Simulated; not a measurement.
# TaSiAs: a trial structure relaxed, part 4 of 4

Aim: relax TaSiAs from this start, KZnP type (P6_3/mmc, No. 194), and see where it ends.

DFT PBEsol, scalar-relativistic, plane waves, PAW. The steps go on from the part before.

## 5. The relaxation

Contents of input.yaml:

```yaml
crystal:
  lattice:
    - [4.5400319563, 0.0, 0.0]
    - [-2.2700159781, 3.9317830081, 0.0]
    - [0.0, 0.0, 5.327652978]
  atoms:
    - { symbol: Ta, position: [0.0, 0.0, 0.0] }
    - { symbol: Ta, position: [0.0, 0.0, 0.5] }
    - { symbol: Si, position: [0.3333333333, 0.6666666667, 0.75] }
    - { symbol: Si, position: [0.6666666667, 0.3333333333, 0.25] }
    - { symbol: As, position: [0.3333333333, 0.6666666667, 0.25] }
    - { symbol: As, position: [0.6666666667, 0.3333333333, 0.75] }
basis:
  ecutwfc: 420
kpoints:
  mp_grid: { grid: [12, 12, 8] }
hamiltonian:
  xc: pbesol
scf:
  occupations: { method: gaussian, width: 0.1 }
output:
  forces: true
  stress: true
  eigenvalues: true
  write_density: true
  write_potential: true
  elf: true
  volumetric_format: npy
relax:
  adjacent_minimum: "off"
  f_tol: 0.01
  max_steps: 80
  cell: { stress_tol: 0.05 }
```

Started as:

```bash
$ dft run input.yaml --threads 1 --pin off --max-ram 2560MiB --backend cpu --events-out ev --progress --plain --runs-dir out
```

The log of the run:

```text
Warning: RAYON_NUM_THREADS=1 ignored (pool sized by the plan → 1); use --threads N
Engine: dft, aarch64-unknown-linux-gnu
Pseudopotentials: kind: paw
Pseudopotential: Ta, paw, valence charge 13, recommended cutoff 420 eV (normal), Ta.paw
Pseudopotential: Si, paw, valence charge 4, recommended cutoff 420 eV (normal), Si.paw
Pseudopotential: As, paw, valence charge 15, recommended cutoff 420 eV (normal), As.paw
Functional definition: PBEsol
  exchange = pbesol_x
  correlation = pbesol_c
Crystal: 6 atoms, lattice volume = 95.101 Å³
Basis set: ecut = 420 eV, 1859 PW (Γ), exchange–correlation on 64×64×72 points (8 copies of the dense FFT grid, shifted against one another)
Bands: 39, of which v1, the nominal top of the filled ones, is band 32 counted from 1 (31 counted from 0)
Symmetry: 24 space group operations
Space group: P63/mmc (ITA 194), of the structure as read, at distance tolerance 4.6e-5 Å
k-points: 95 of 1152
Non-local potential: Ta, projectors of the file, l = 0: 3, l = 1: 2, l = 2: 2, l = 3: 1
Non-local potential: Si, projectors of the file, l = 0: 2, l = 1: 2, l = 2: 2
Non-local potential: As, projectors of the file, l = 0: 2, l = 1: 2, l = 2: 3, l = 3: 1
PAW form: soft (Blöchl's): semilocal exchange-correlation on the pseudo side does not see the compensation charge
PAW frozen core: Ta, regenerated for the run's functional, and the local potential with it (the file was generated under x = pbe(κ = 0.804, μ = 0.2195149727645171), c = pbe(β = 0.06672455060314922))
PAW frozen core: Si, regenerated for the run's functional, and the local potential with it (the file was generated under x = pbe(κ = 0.804, μ = 0.2195149727645171), c = pbe(β = 0.06672455060314922))
PAW frozen core: As, regenerated for the run's functional, and the local potential with it (the file was generated under x = pbe(κ = 0.804, μ = 0.2195149727645171), c = pbe(β = 0.06672455060314922))
PAW one-centre angular grid: Ta, 590 points (default); XC on 64 Gauss nodes
PAW one-centre angular grid: Si, 110 points (default); XC on 64 Gauss nodes
PAW one-centre angular grid: As, 590 points (default); XC on 64 Gauss nodes
Initial density: superposition of atomic densities (neutral atoms: chi_scale 0, normalization atom), corrected by the library's trained network
Initial wavefunctions: pseudopotential atomic-orbital guess
Functional: x = pbesol(κ = 0.804, μ = 0.12345679012345678), c = pbesol(β = 0.046)
SCF iter   1: F=—  HF=-30481.024538 eV  |F-HF|=—  |Δ(HF+E_count)|=         —  Δρ=5.66e-3  dr2=5.82e-2  ethr=1.77e-3  ⟨swp⟩=6.0  Hψ=14911  notcnv=0
preconditioner: auto → Kerker (q_TF=auto, 2.554 Å⁻¹)  [metal: Δε(μ)=0.020 eV  Ē_g=7.247 eV  σ=0.100 eV  W_gap=0.11  n_scr=22 (ndim 8)  ℏωp=20.1 eV  f_vac=0.000  D(μ)=2.75/eV (n_scr^D=20)]
SCF iter   2: F=—  HF=-30481.015460 eV  |F-HF|=—  |Δ(HF+E_count)|=   9.08e-3  Δρ=3.21e-3  dr2=1.79e-2  ethr=9.10e-5  ⟨swp⟩=1.0  Hψ=4469  notcnv=0  defer=2
SCF iter   3: F=—  HF=-30481.011485 eV  |F-HF|=—  |Δ(HF+E_count)|=   3.97e-3  Δρ=3.76e-4  dr2=1.88e-4  ethr=2.79e-5  ⟨swp⟩=2.0  Hψ=4666  notcnv=0  defer=4
SCF iter   4: F=—  HF=-30481.011431 eV  |F-HF|=—  |Δ(HF+E_count)|=   5.38e-5  Δρ=1.30e-4  dr2=1.22e-5  ethr=2.94e-7  ⟨swp⟩=2.0  Hψ=6426  notcnv=0  defer=4
SCF iter   5: F=—  HF=-30481.011445 eV  |F-HF|=—  |Δ(HF+E_count)|=   1.40e-5  Δρ=4.01e-5  dr2=1.14e-6  ethr=1.90e-8  ⟨swp⟩=2.0  Hψ=6416  notcnv=0  defer=4
SCF iter   6: F=-30481.011445 eV  HF=-30481.011445 eV  |F-HF|=2.61e-8  |Δ(HF+E_count)|=   3.29e-7  Δρ=8.78e-6  dr2=6.84e-8  ethr=1.56e-10  ⟨swp⟩=10.6  Hψ=26969  notcnv=0
SCF 1 converged in 6 iterations: F = -30481.011445 eV  dr2 = 6.84e-8
relax step   1: F+E_penalty+E_count = -30481.01144498 eV  Δ(F+E_penalty+E_count) = +0.000e0 eV  max|allowed force component| = 5.925e-16 eV/Å  Δτ_max = 0.0000 Å  P = -0.180 GPa  Ω = 95.101 Å³  (6 SCF iters, dr2 threshold 1.00e-7 eV, accepted)
Crystal: 6 atoms, lattice volume = 94.825 Å³
Basis set: ecut = 420 eV, 1847 PW (Γ), exchange–correlation on 64×64×72 points (8 copies of the dense FFT grid, shifted against one another)
Initial density: handed on by an earlier stage of this run
Initial wavefunctions: those handed on with the density
iter 1 solved again at ethr=3.33e-7 eV; its pass at ethr=3.10e-3 eV (dr2=2.13e-4 eV) is discarded
SCF iter   1: F=—  HF=-30481.012676 eV  |F-HF|=—  |Δ(HF+E_count)|=         —  Δρ=6.24e-4  dr2=4.04e-4  ethr=3.33e-7  ⟨swp⟩=3.0  Hψ=17779  notcnv=0
eigensolver tolerance schedule calibrated: the retry pair's looser diagonalisation under-reported the residual by θ = 0.47 (0.12/decade); ethr = c·dr2/N_el runs at the constant in force after the calibration composes with the one it found (an armed cap, an earlier calibration), c = 7.1e-2
preconditioner: auto → Kerker (q_TF=auto, 2.555 Å⁻¹)  [metal: Δε(μ)=0.003 eV  Ē_g=7.285 eV  σ=0.100 eV  W_gap=0.01  n_scr=22 (ndim 8)  ℏωp=20.2 eV  f_vac=0.000  D(μ)=2.80/eV (n_scr^D=20)]
SCF iter   2: F=—  HF=-30481.012598 eV  |F-HF|=—  |Δ(HF+E_count)|=   7.82e-5  Δρ=3.58e-4  dr2=1.37e-4  ethr=3.33e-7  ⟨swp⟩=1.5  Hψ=3774  notcnv=0
SCF iter   3: F=—  HF=-30481.012546 eV  |F-HF|=—  |Δ(HF+E_count)|=   5.16e-5  Δρ=3.84e-5  dr2=1.02e-6  ethr=1.51e-7  ⟨swp⟩=2.0  Hψ=5950  notcnv=0
iter 4 did not close the SCF: its close was put off for the readings that it lacked (scf_convergence_deferred on its scf_iter line)
SCF iter   4: F=-30481.012546 eV  HF=-30481.012546 eV  |F-HF|=2.77e-7  |Δ(HF+E_count)|=   1.92e-7  Δρ=7.38e-6  dr2=4.23e-8  ethr=1.13e-9  ⟨swp⟩=2.0  Hψ=6722  notcnv=0
iter 5 did not close the SCF: its close was put off for the readings that it lacked (scf_convergence_deferred on its scf_iter line)
SCF iter   5: F=-30481.012546 eV  HF=-30481.012546 eV  |F-HF|=1.92e-9  |Δ(HF+E_count)|=   1.33e-7  Δρ=3.39e-6  dr2=7.23e-9  ethr=4.67e-11  ⟨swp⟩=2.0  Hψ=6584  notcnv=0
SCF iter   6: F=-30481.012546 eV  HF=-30481.012546 eV  |F-HF|=1.78e-10  |Δ(HF+E_count)|=  7.75e-10  Δρ=8.36e-7  dr2=5.49e-10  ethr=7.97e-12  ⟨swp⟩=4.9  Hψ=19258  notcnv=0
SCF 2 converged in 6 iterations: F = -30481.012546 eV  dr2 = 5.49e-10
relax step   2: F+E_penalty+E_count = -30481.01254608 eV  Δ(F+E_penalty+E_count) = -1.101e-3 eV  max|allowed force component| = 3.338e-16 eV/Å  Δτ_max = 0.0000 Å  P = +0.108 GPa  Ω = 94.825 Å³  energy of the carried Pulay correction = +7.423e-5 eV  (6 SCF iters, dr2 threshold 6.00e-7 eV, accepted)
Crystal: 6 atoms, lattice volume = 94.927 Å³
iter 1 solved again at ethr=1.97e-8 eV; its pass at ethr=3.10e-3 eV (dr2=1.26e-5 eV) is discarded
SCF iter   1: F=—  HF=-30481.012656 eV  |F-HF|=—  |Δ(HF+E_count)|=         —  Δρ=1.57e-4  dr2=2.39e-5  ethr=1.97e-8  ⟨swp⟩=3.0  Hψ=17395  notcnv=0
preconditioner: auto → Kerker (q_TF=auto, 2.555 Å⁻¹)  [metal: Δε(μ)=0.010 eV  Ē_g=7.280 eV  σ=0.100 eV  W_gap=0.06  n_scr=22 (ndim 8)  ℏωp=20.2 eV  f_vac=0.000  D(μ)=2.80/eV (n_scr^D=20)]
SCF iter   2: F=—  HF=-30481.012671 eV  |F-HF|=—  |Δ(HF+E_count)|=   1.50e-5  Δρ=8.90e-5  dr2=8.00e-6  ethr=1.97e-8  ⟨swp⟩=1.9  Hψ=4509  notcnv=0
iter 3 did not close the SCF: its close was put off for the readings that it lacked (scf_convergence_deferred on its scf_iter line)
SCF iter   3: F=-30481.012668 eV  HF=-30481.012668 eV  |F-HF|=8.96e-8  |Δ(HF+E_count)|=   3.04e-6  Δρ=1.04e-5  dr2=8.81e-8  ethr=1.25e-8  ⟨swp⟩=2.4  Hψ=5966  notcnv=0
iter 4 did not close the SCF: its close was put off for the readings that it lacked (scf_convergence_deferred on its scf_iter line)
SCF iter   4: F=-30481.012668 eV  HF=-30481.012668 eV  |F-HF|=1.21e-8  |Δ(HF+E_count)|=   4.10e-8  Δρ=4.00e-6  dr2=9.78e-9  ethr=1.38e-10  ⟨swp⟩=2.0  Hψ=6539  notcnv=0
iter 5 did not close the SCF: its close was put off for the readings that it lacked (scf_convergence_deferred on its scf_iter line)
SCF iter   5: F=-30481.012668 eV  HF=-30481.012668 eV  |F-HF|=2.40e-10  |Δ(HF+E_count)|=   6.78e-9  Δρ=8.83e-7  dr2=4.45e-10  ethr=1.53e-11  ⟨swp⟩=2.0  Hψ=6490  notcnv=0
SCF iter   6: F=-30481.012668 eV  HF=-30481.012668 eV  |F-HF|=7.28e-12  |Δ(HF+E_count)|=  1.16e-10  Δρ=1.46e-7  dr2=1.54e-11  ethr=1.00e-12  ⟨swp⟩=4.9  Hψ=19177  notcnv=0
SCF 3 converged in 6 iterations: F = -30481.012668 eV  dr2 = 1.54e-11
relax step   3: F+E_penalty+E_count = -30481.01266757 eV  Δ(F+E_penalty+E_count) = -1.215e-4 eV  max|allowed force component| = 2.591e-16 eV/Å  Δτ_max = 0.0000 Å  P = -0.016 GPa  Ω = 94.927 Å³  energy of the carried Pulay correction = +4.693e-5 eV  (6 SCF iters, dr2 threshold 1.45e-7 eV, accepted)
Initial wavefunctions: pseudopotential atomic-orbital guess (no wavefunctions were taken with the density)
iter 1 solved again at ethr=5.63e-8 eV; its pass at ethr=3.10e-3 eV (dr2=3.61e-5 eV) is discarded
SCF iter   1: F=—  HF=-30481.012610 eV  |F-HF|=—  |Δ(HF+E_count)|=         —  Δρ=4.56e-6  dr2=2.55e-9  ethr=5.63e-8  ⟨swp⟩=3.1  Hψ=23927  notcnv=0
eigensolver tolerance schedule: the retry pair's looser diagonalisation over-reported the residual by 14147.34 of it (diagonalisation noise at 0.35 of the residual, at the tolerance the schedule requests for it); recorded, not acted on — ethr = c·dr2/N_el stays at c = 1.0e-1
preconditioner: auto → Kerker (q_TF=auto, 2.555 Å⁻¹)  [metal: Δε(μ)=0.009 eV  Ē_g=7.280 eV  σ=0.100 eV  W_gap=0.05  n_scr=22 (ndim 8)  ℏωp=20.2 eV  f_vac=0.000  D(μ)=2.80/eV (n_scr^D=20)]
SCF iter   2: F=—  HF=-30481.012630 eV  |F-HF|=—  |Δ(HF+E_count)|=   1.92e-5  Δρ=2.35e-6  dr2=6.49e-10  ethr=3.98e-12  ⟨swp⟩=3.1  Hψ=9098  notcnv=0
SCF iter   3: F=—  HF=-30481.012630 eV  |F-HF|=—  |Δ(HF+E_count)|=  7.49e-10  Δρ=7.72e-7  dr2=7.80e-11  ethr=1.01e-12  ⟨swp⟩=1.8  Hψ=4213  notcnv=0
iter 4 did not close the SCF: its close was put off for the readings that it lacked (scf_convergence_deferred on its scf_iter line)
SCF iter   4: F=-30481.012630 eV  HF=-30481.012630 eV  |F-HF|=3.64e-12  |Δ(HF+E_count)|=  8.00e-11  Δρ=6.16e-8  dr2=2.50e-12  ethr=1.00e-12  ⟨swp⟩=1.0  Hψ=3705  notcnv=0
iter 5 did not close the SCF: its close was put off for the readings that it lacked (scf_convergence_deferred on its scf_iter line)
SCF iter   5: F=-30481.012630 eV  HF=-30481.012630 eV  |F-HF|=7.28e-12  |Δ(HF+E_count)|=  7.28e-12  Δρ=1.73e-8  dr2=1.43e-13  ethr=1.00e-12  ⟨swp⟩=1.0  Hψ=3705  notcnv=0
iter 6 did not close the SCF: its close was put off for the readings that it lacked (scf_convergence_deferred on its scf_iter line)
SCF iter   6: F=-30481.012630 eV  HF=-30481.012630 eV  |F-HF|=7.28e-12  |Δ(HF+E_count)|=  1.46e-11  Δρ=4.63e-9  dr2=1.61e-14  ethr=1.00e-12  ⟨swp⟩=1.0  Hψ=3705  notcnv=0
iter 7 did not close the SCF: its close was put off for the readings that it lacked (scf_convergence_deferred on its scf_iter line)
SCF iter   7: F=-30481.012630 eV  HF=-30481.012630 eV  |F-HF|=0.00e0  |Δ(HF+E_count)|=  7.28e-12  Δρ=8.03e-10  dr2=6.02e-16  ethr=1.00e-12  ⟨swp⟩=1.0  Hψ=3705  notcnv=0
SCF iter   8: F=-30481.012630 eV  HF=-30481.012630 eV  |F-HF|=7.28e-12  |Δ(HF+E_count)|=  1.09e-11  Δρ=1.92e-10  dr2=4.10e-17  ethr=1.00e-12  ⟨swp⟩=2.0  Hψ=9212  notcnv=0
SCF 4 converged in 8 iterations: F = -30481.012630 eV  dr2 = 4.10e-17
relax step   4: F+E_penalty+E_count = -30481.01262965 eV  Δ(F+E_penalty+E_count) = +3.792e-5 eV  max|allowed force component| = 3.338e-16 eV/Å  Δτ_max = 0.0000 Å  P = -0.017 GPa  Ω = 94.927 Å³  stress off target by 2.51e-2 GPa  SCF on the basis re-selected at this cell (its energy is not comparable with the rows above)  (8 SCF iters)
basis re-selected at this cell: Δ(F+E_penalty+E_count) = +3.792e-5 eV, ΔP = -0.001 GPa vs the last step (what re-selecting the basis moved, of the pressure what is left beyond the Pulay correction that the steps carried, after the strain that the cell walked since its last selection, with what the two solves' SCF thresholds leave and, on support functions, any second-order correction that the steps lacked; it is no measure of the basis error at this ecutwfc). This SCF's stress stands 2.51e-2 GPa from its target on what of the cell is left free (relax.cell.stress_tol is 5.00e-2 GPa) and its largest allowed force component is 3.34e-16 eV/Å (relax.f_tol is 1.00e-2 eV/Å): within both
SCF converged after 8 iterations
Free energy (F): -30481.012630 eV
Harris-Foulkes:  -30481.012630 eV  (|F-HF|=7.28e-12)
Internal energy: -30480.998635 eV  (E = F + TS)
E sigma→0 (E₀):  -30481.005632 eV
Entropy (-TS):   -0.013994 eV (-2.332 meV/atom)
Fermi energy:    16.201102 eV
--- Per-component energies (eV) ---
  E_band       = -537.002259
  E_kinetic    = 1027.792813
  E_local      = -4427.834404  (includes V_loc(G=0)·N_el)
  E_nonlocal   = -1248.771389
  E_hartree    = 2276.405206
  E_xc         = -706.452303
  E_vxc        = -667.264996  (∫ρ·V_xc dr)
  E_paw        = -21128.894411  (= ΣΔE_a)
  E_vpaw       = 226.264992  (= ΣTr[D̂ρ^β])
  E_aug_tail   = 0.000313  (compensation charges beyond the density's cutoff)
  E_ewald      = -6275.667733
  E_core_change = 2.423272  (= ΣΔE_core)
  E_smearing   = -0.013994  (= −TS)
  E_closure    = 0.000000  (closes the sum)
  Σ components = -30481.012630   (vs F -30481.012630, Δ=0.00e0)
--- Forces (eV/Å), atoms counted from 1 ---
  atom   1  Ta    -0.00000000     0.00000000    -0.00000000
  atom   2  Ta     0.00000000    -0.00000000     0.00000000
  atom   3  Si     0.00000000     0.00000000     0.00000000
  atom   4  Si    -0.00000000    -0.00000000    -0.00000000
  atom   5  As    -0.00000000     0.00000000     0.00000000
  atom   6  As     0.00000000    -0.00000000    -0.00000000
  max |Σ_I F_I| component: 6.94e-18 eV/Å
--- Stress (GPa, compression-positive) ---
       -0.012625      -0.000000       0.000000
       -0.000000      -0.012625       0.000000
        0.000000       0.000000      -0.025113
  P = ⅓ Tr σ = -0.0168 GPa (-0.168 kbar)
--- Band table (eV; the first three rows and the last of 95) ---
  k-point 0: bands = ["-52.1370", "-52.0214", "-20.2347", "-20.2347", "-20.2313", "-20.2298", "-20.2298", "-20.2266", "-20.2249", "-20.2249", "-20.2242", "-20.2242", "-19.3424", "-18.7242", "-18.7242", "-18.5462", "-18.5462", "-17.8992", "1.2122", "4.6155", "8.0881", "9.4691", "9.6631", "9.6631", "12.1822", "12.2857", "12.2857", "13.2068", "13.3524", "13.3524", "13.7653", "14.9681", "14.9681", "15.1162", "15.1162", "19.5856", "19.5856", "20.0140", "20.0140"]
  k-point 1: bands = ["-52.1326", "-52.0258", "-20.2347", "-20.2347", "-20.2310", "-20.2302", "-20.2302", "-20.2267", "-20.2247", "-20.2247", "-20.2240", "-20.2240", "-19.2922", "-18.7176", "-18.7176", "-18.5532", "-18.5532", "-17.9595", "1.2922", "4.3429", "8.2598", "9.7378", "9.7378", "9.7840", "12.0790", "12.3709", "12.3709", "12.6380", "12.9525", "12.9525", "14.6382", "14.6382", "14.7843", "15.8383", "15.8383", "19.5718", "19.5718", "19.6014", "19.9578"]
  k-point 2: bands = ["-52.1201", "-52.0384", "-20.2345", "-20.2345", "-20.2312", "-20.2312", "-20.2301", "-20.2270", "-20.2243", "-20.2243", "-20.2237", "-20.2237", "-19.1473", "-18.6987", "-18.6987", "-18.5728", "-18.5728", "-18.1285", "1.5291", "3.7338", "8.6175", "9.9612", "9.9612", "10.6685", "11.2102", "12.2084", "12.2084", "12.6170", "12.6170", "13.0921", "14.3238", "14.3238", "16.1756", "16.8565", "16.8565", "17.9892", "19.5841", "19.5841", "19.7657"]
  k-point 94: bands = ["-52.0793", "-52.0793", "-20.2309", "-20.2309", "-20.2302", "-20.2302", "-20.2274", "-20.2274", "-20.2256", "-20.2256", "-20.2233", "-20.2233", "-18.6515", "-18.6515", "-18.6485", "-18.6485", "-18.6466", "-18.6466", "3.6502", "3.6502", "6.2811", "6.2811", "9.2533", "9.2533", "12.7337", "12.7337", "13.6650", "13.6650", "15.8284", "15.8284", "16.0254", "16.0254", "16.3904", "16.3904", "17.6491", "17.6491", "18.4770", "18.4770", "18.6159"]
--- Relaxed structure (3 steps of the walk, 3 accepted, 1 SCFs on fresh bases) ---
  F+E_penalty+E_count = -30481.01262965 eV   max|allowed force component| = 3.338e-16 eV/Å   (the final SCF, on the basis selected at the relaxed cell)
  cell:  # Å, volume = 94.9269 Å³
    - [4.530441769475032, -2.8806413796463382e-11, 1.2770660010954735e-34]
    - [-2.2652208847125688, 3.9234776627459054, 1.0204243983622466e-34]
    - [1.4986159898070376e-34, 2.2479239847105563e-34, 5.340445034579021]
  atoms:
    - { symbol: Ta, position: [-5.3430183263494e-35, -1.1157381828591654e-34, 5.147557589468029e-85] }
    - { symbol: Ta, position: [-1.099916043561002e-34, -1.1157381828633182e-34, 0.49999999999999994] }
    - { symbol: Si, position: [0.3333333333333333, 0.6666666666666666, 0.75] }
    - { symbol: Si, position: [0.6666666666666667, 0.3333333333333333, 0.24999999999999997] }
    - { symbol: As, position: [0.3333333333333333, 0.6666666666666666, 0.24999999999999997] }
    - { symbol: As, position: [0.6666666666666667, 0.3333333333333333, 0.75] }
```

It took 97 s on 1 thread of Arm Neoverse V2, shared host; peak memory 0.56 GiB.

Step by step:

| step | E - E(step 1) (eV/cell) | largest force component (eV/Å) | pressure (GPa) | volume (Å³) |
| --- | --- | --- | --- | --- |
| 1 | 0.0000 | 0.0000 | -0.18 | 95.10 |
| 2 | -0.0011 | 0.0000 | 0.11 | 94.83 |
| 3 | -0.0012 | 0.0000 | -0.02 | 94.93 |
| 4 | -0.0012 | 0.0000 | -0.02 | 94.93 |

Step 1 is the start. Step 4 repeats the geometry before it on a plane-wave basis chosen anew for that cell, so its energy need not be comparable with the rows above.

|  | before | after | change |
| --- | --- | --- | --- |
| a (Å) | 4.540 | 4.530 | -0.2 % |
| b (Å) | 4.540 | 4.530 | -0.2 % |
| c (Å) | 5.328 | 5.340 | +0.2 % |
| volume (Å³/atom) | 15.85 | 15.82 | -0.2 % |
| shortest distance (Å) | 2.621 | 2.616 | -0.2 % |
| space group (0.01 Å) | P6_3/mmc | P6_3/mmc | same |

Forces and stress were held to the start's 24 operations: a distortion of lower symmetry was not tested.

Density in a lattice plane of the grid's cell (edges 4.53 and 5.34 Å, at 0.333 of the third edge), which holds Si and As.

Values in e/Å³, 12 rows by 10 columns:
```
 0.19  0.24  0.25  0.20  0.21  0.33  0.61  0.70  0.41  0.23
 0.23  0.26  0.27  0.24  0.29  0.78  5.16  7.74  1.45  0.36
 0.26  0.28  0.29  0.26  0.35  1.44 16.46 25.68  3.55  0.46
 0.23  0.26  0.27  0.24  0.29  0.75  4.67  6.94  1.36  0.36
 0.19  0.24  0.25  0.20  0.21  0.33  0.59  0.67  0.41  0.23
 0.18  0.24  0.25  0.19  0.17  0.22  0.31  0.33  0.25  0.18
 0.19  0.24  0.25  0.20  0.20  0.27  0.35  0.37  0.30  0.21
 0.23  0.26  0.27  0.24  0.27  0.37  0.30  0.26  0.38  0.30
 0.26  0.29  0.30  0.27  0.30  0.39  0.16  0.09  0.35  0.34
 0.23  0.26  0.28  0.24  0.26  0.37  0.30  0.26  0.37  0.30
 0.19  0.24  0.25  0.20  0.20  0.27  0.35  0.36  0.30  0.21
 0.18  0.24  0.25  0.19  0.17  0.21  0.30  0.32  0.24  0.18
```
Columns run along the first of these edges and rows up along the second, over one cell in 10 and 12 even steps from the bottom left corner. Atoms in the plane (fractional): Si at (0.67, 0.25), As at (0.67, 0.75).

ELF in the same plane.

Values, 12 rows by 10 columns:
```
0.25 0.29 0.31 0.27 0.31 0.49 0.59 0.60 0.54 0.36
0.37 0.49 0.53 0.41 0.45 0.59 0.44 0.37 0.58 0.50
0.43 0.60 0.65 0.49 0.50 0.58 0.24 0.26 0.50 0.55
0.37 0.50 0.53 0.41 0.45 0.59 0.45 0.37 0.59 0.51
0.25 0.29 0.31 0.27 0.31 0.49 0.59 0.61 0.54 0.37
0.20 0.22 0.23 0.21 0.24 0.37 0.51 0.53 0.42 0.27
0.25 0.24 0.25 0.25 0.33 0.53 0.63 0.65 0.58 0.39
0.37 0.41 0.43 0.38 0.50 0.66 0.42 0.37 0.61 0.58
0.44 0.49 0.52 0.45 0.57 0.65 0.38 0.51 0.53 0.65
0.37 0.40 0.42 0.38 0.50 0.65 0.43 0.39 0.60 0.58
0.25 0.24 0.25 0.25 0.33 0.52 0.63 0.64 0.58 0.39
0.20 0.22 0.23 0.21 0.24 0.36 0.50 0.53 0.41 0.27
```
Columns run along the first of these edges and rows up along the second, over one cell in 10 and 12 even steps from the bottom left corner. Atoms in the plane (fractional): Si at (0.67, 0.25), As at (0.67, 0.75).

Both are smooth fields of the valence electrons: close to the nuclei they are not physical.

Outside the cores ELF peaks at 0.81 in the shell around Si, 0.9 Å from Si; 0.66 on the Si–As line, 0.9 Å from Si; 0.64 in the shell around As, 0.9 Å from As.

## 6. A run with other settings

Changes to input.yaml since step 5:

```diff
@@ -6,3 +6,3 @@
   atoms:
-    - { symbol: Ta, position: [0.0, 0.0, 0.0] }
+    - { symbol: ta, position: [0.0, 0.0, 0.0] }
     - { symbol: Ta, position: [0.0, 0.0, 0.5] }
@@ -20,10 +20,7 @@
   occupations: { method: gaussian, width: 0.1 }
+  max_iter: 75
 output:
   forces: true
+  eigenvalues: true
   stress: true
-  eigenvalues: true
-  write_density: true
-  write_potential: true
-  elf: true
-  volumetric_format: npy
 relax:
```

Started as:

```bash
$ dft run input.yaml --threads 1 --pin off --max-ram 2560MiB --backend cpu --events-out ev --progress --plain --runs-dir out
```

The log of the run:

```text
Error: YAML parse error: error: line 7 column 17: `ta` is not an element symbol (H … Og, case-exact)
 --> <input>:7:17
  |
5 |     - [0.0, 0.0, 5.327652978]
6 |   atoms:
7 |     - { symbol: ta, position: [0.0, 0.0, 0.0] }
  |                 ^ `ta` is not an element symbol (H … Og, case-exact)
8 |     - { symbol: Ta, position: [0.0, 0.0, 0.5] }
9 |     - { symbol: Si, position: [0.3333333333, 0.6666666667, 0.75] }
  |
```

Wall time 0.02 s (1 thread of Arm Neoverse V2, shared host); peak memory 0.02 GiB.

## 7. What went wrong

The program refused the input before any cycle. The line that matters: «line 7 column 17: `ta` is not an element symbol (H … Og, case-exact)»

The element symbol can't be resolved, so no basis or potential can be found for that atom.

Remedy: write the element's symbol correctly.

## 8. Results

This closing draws on all 4 parts. Changes of volume or cell count from the first structure of part 1.

Formation energies count from the elements, computed with the same settings in runs not shown here.

| quantity | value |
| --- | --- |
| cell | a = 4.530 Å, b = 4.530 Å, c = 5.340 Å, α = 90.00°, β = 90.00°, γ = 120.00° |
| space group | P6_3/mmc (No. 194) |
| volume | 15.82 Å³/atom |
| gap on the mesh | none (metal) |
| formation energy from the elements | +0.170 eV/atom |

In words: The space group stayed P6_3/mmc, and from the first guess the volume went from 16.44 to 15.82 Å³/atom. The formation energy of +0.17 eV/atom is positive, so the elements lie lower than this structure; another structure of the compound can lie lower. The runs treat Ta without spin-orbit coupling.
